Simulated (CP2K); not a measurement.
**CBr4 (SMILES BrC(Br)(Br)Br) at PM6**

Aim: the vertical electron affinity of CBr4 at PM6, from 2 runs. 

The calculation is run with CP2K 2026.2.

2 further runs of the same task are left out: 2 set aside as unsound or not needed.

### 1 The molecule

The species is CBr4 (5 atoms), meant as a singlet with charge 0. As SMILES, `BrC(Br)(Br)Br`. The shape is that of a GFN2-xTB optimisation.

Bond lengths: Br1–C2 1.941 Å, C2–Br3 1.940 Å, C2–Br4 1.941 Å, C2–Br5 1.940 Å. Angles: Br1–C2–Br3 109.4°, Br1–C2–Br4 109.6°, Br1–C2–Br5 109.5°, Br3–C2–Br4 109.5°, Br3–C2–Br5 109.3°, Br4–C2–Br5 109.6°.

### 2 The energy at PM6

File calc.inp:

```
&global
  project_name calc
  run_type ENERGY
  print_level MEDIUM
&end global

&force_eval
  method QUICKSTEP
  &dft
    charge 0
    multiplicity 1
    &qs
      method PM6
      eps_default 1.0E-10
      &se
        &coulomb
          cutoff [angstrom] 50
          rc_range [angstrom] 0
        &end coulomb
        &exchange
          cutoff [angstrom] 50
          rc_range [angstrom] 0
        &end exchange
      &end se
    &end qs
    # isolated system
    &poisson
      periodic NONE
      poisson_solver ANALYTIC
    &end poisson
    &scf
      scf_guess ATOMIC
      eps_scf 1.0E-07
      max_scf 150
      added_mos 8
      &diagonalization
        algorithm STANDARD
      &end diagonalization
      &mixing
        method DIRECT_P_MIXING
        alpha 0.4
      &end mixing
    &end scf
    # extra output
    &print
      &moments
        periodic F
        reference COM
        max_moment 1
      &end moments
      &mo ON
        energies T
        occupation_numbers T
        ndigits 6
        &each
          qs_scf 0
        &end each
        add_last NUMERIC
      &end mo
      &hirshfeld OFF
      &end hirshfeld
    &end print
  &end dft
  &subsys
    &cell
      abc [angstrom] 11 10.7 11.1
      periodic NONE
    &end cell
    &coord
      UNIT bohr
      Br     0.2843660    -1.6595764     3.2581713
      C      0.0003024    -0.0028913    -0.0009827
      Br    -2.4881646     2.6819749     0.2103832
      Br    -1.0432044    -2.4429623    -2.5320440
      Br     3.2467007     1.4234551    -0.9355467
    &end coord
    &topology
      &center_coordinates
      &end center_coordinates
    &end topology
  &end subsys
&end force_eval
```

Command:

```bash
$ OMP_NUM_THREADS=1 cp2k.psmp -i calc.inp -o calc.out
```

Standard output:

```text
CP2K| version string:                                       CP2K version 2026.2
[...]
 GLOBAL| Method name                                                        CP2K
[...]
 GLOBAL| Run type                                                         ENERGY
[...]
                             - Atoms:                                          5
[...]
                             - Spherical basis functions:                     40
[...]
 Number of electrons:                                                         32
[...]
     1 P_Mix/Diag. 0.40E+00    0.0     0.55766364       -35.3319744746 -3.53E+01
[...]
    17 DIIS/Diag.  0.47E-07    0.0     0.00000004       -38.0022036072 -1.78E-13
  *** SCF run converged in    17 steps ***
  Core-core repulsion energy [eV]:                           1825.70077906234587
  Core Hamiltonian energy [eV]:                             -1587.34968641008891
  Two-electron integral energy [eV]:                        -2544.88728480772306
  Electronic energy [eV]:                                   -2859.79332881395067
  Total energy [eV]:                                        -1034.09254975160457
  Atomic reference energy [eV]:                              1035.09392340829822
  Heat of formation [kcal/mol]:                                23.09222693738061
[...]
 SE_DIPOLE| Moment [Debye]         -0.00018249       0.00190425       0.00056715
 SE_DIPOLE| Derivative [a.u.]       0.00000000       0.00000000       0.00000000
 ENERGY| Total FORCE_EVAL ( QS ) energy [hartree]            -38.002203607239579
[...]
```

It took 0.27 s on 1 thread of Arm Neoverse V1, shared host.

### 3 The doublet anion

File calc.inp:

```
&GLOBAL
  PROJECT_NAME calc
  RUN_TYPE ENERGY
  PRINT_LEVEL MEDIUM
&END GLOBAL

&FORCE_EVAL
  METHOD QUICKSTEP
  &DFT
    CHARGE -1
    MULTIPLICITY 2
    UNRESTRICTED_KOHN_SHAM T
    &QS
      METHOD PM6
      EPS_DEFAULT 1.0E-10
      &SE
        &COULOMB
          CUTOFF [angstrom] 50
          RC_RANGE [angstrom] 0
        &END COULOMB
        &EXCHANGE
          CUTOFF [angstrom] 50
          RC_RANGE [angstrom] 0
        &END EXCHANGE
      &END SE
    &END QS
    &POISSON
      PERIODIC NONE
      POISSON_SOLVER ANALYTIC
    &END POISSON
    ! SCF settings
    &SCF
      SCF_GUESS ATOMIC
      EPS_SCF 1.0E-07
      MAX_SCF 50
      &OT
        MINIMIZER DIIS
        PRECONDITIONER FULL_ALL
      &END OT
      &OUTER_SCF
        EPS_SCF 1.0E-07
        MAX_SCF 5
      &END OUTER_SCF
    &END SCF
    &PRINT
      &MOMENTS
        PERIODIC F
        REFERENCE COM
        MAX_MOMENT 1
      &END MOMENTS
      &MO_CUBES
        NLUMO 3
        NHOMO -1
        WRITE_CUBE F
      &END MO_CUBES
      &HIRSHFELD OFF
      &END HIRSHFELD
    &END PRINT
  &END DFT
  &SUBSYS
    &CELL
      ABC 11 10.7 11.1
      PERIODIC NONE
    &END CELL
    &COORD
      UNIT bohr
      Br     0.2843660    -1.6595764     3.2581713
      C      0.0003024    -0.0028913    -0.0009827
      Br    -2.4881646     2.6819749     0.2103832
      Br    -1.0432044    -2.4429623    -2.5320440
      Br     3.2467007     1.4234551    -0.9355467
    &END COORD
    &TOPOLOGY
      &CENTER_COORDINATES
      &END CENTER_COORDINATES
    &END TOPOLOGY
  &END SUBSYS
&END FORCE_EVAL
```

Command:

```bash
$ OMP_NUM_THREADS=1 cp2k.psmp -i calc.inp -o calc.out
```

Standard output:

```text
CP2K| version string:                                       CP2K version 2026.2
[...]
 GLOBAL| Method name                                                        CP2K
[...]
 GLOBAL| Run type                                                         ENERGY
[...]
                             - Atoms:                                          5
[...]
                             - Spherical basis functions:                     40
[...]
 Number of electrons:                                                         17
[...]
     1 OT DIIS     0.15E+00    0.0     0.09854868       -34.5698665881 -3.46E+01
[...]
    13 OT DIIS     0.15E+00    0.0     0.00000007       -38.1163962070 -1.12E-11
  *** SCF run converged in    13 steps ***
  Core-core repulsion energy [eV]:                           1825.70077906234587
  Core Hamiltonian energy [eV]:                             -1637.89526244139302
  Two-electron integral energy [eV]:                        -2450.01081007427592
  Electronic energy [eV]:                                   -2862.90066747853098
  Total energy [eV]:                                        -1037.19988841618488
  Atomic reference energy [eV]:                              1035.09392340829822
  Heat of formation [kcal/mol]:                               -48.56471064445158
[...]
 SE_DIPOLE| Moment [Debye]          0.00114293      -0.01084789      -0.00400523
 SE_DIPOLE| Derivative [a.u.]       0.00000000       0.00000000       0.00000000
 *** WARNING in qs_scf_post_se.F:140 :: Printing of MO cube files not ***
 *** implemented for Semi-Empirical method.                           ***
 ENERGY| Total FORCE_EVAL ( QS ) energy [hartree]            -38.116396206960367
[...]
```

It took 1.2 s on 1 thread of Arm Neoverse V1, shared host.

### 4 Summary of results

Level: PM6.

| quantity | value |
| --- | --- |
| singlet CBr4: total energy | -38.00220 Eh |
| singlet CBr4: dipole moment | 0.00 D |
| singlet CBr4: HOMO energy | -10.94 eV |
| singlet CBr4: LUMO energy | -2.07 eV |
| singlet CBr4: HOMO–LUMO gap | 8.87 eV |
| singlet CBr4: heat of formation | 23.1 kcal/mol |
| doublet anion: total energy | -38.11640 Eh |
| doublet anion: heat of formation | -48.6 kcal/mol |
| vertical electron affinity (to the doublet anion) | 3.107 eV |

**Reading.** At fixed nuclei the extra electron is bound by 3.11 eV (72 kcal/mol). A minimal valence basis can't be trusted even for the sign of an electron affinity.
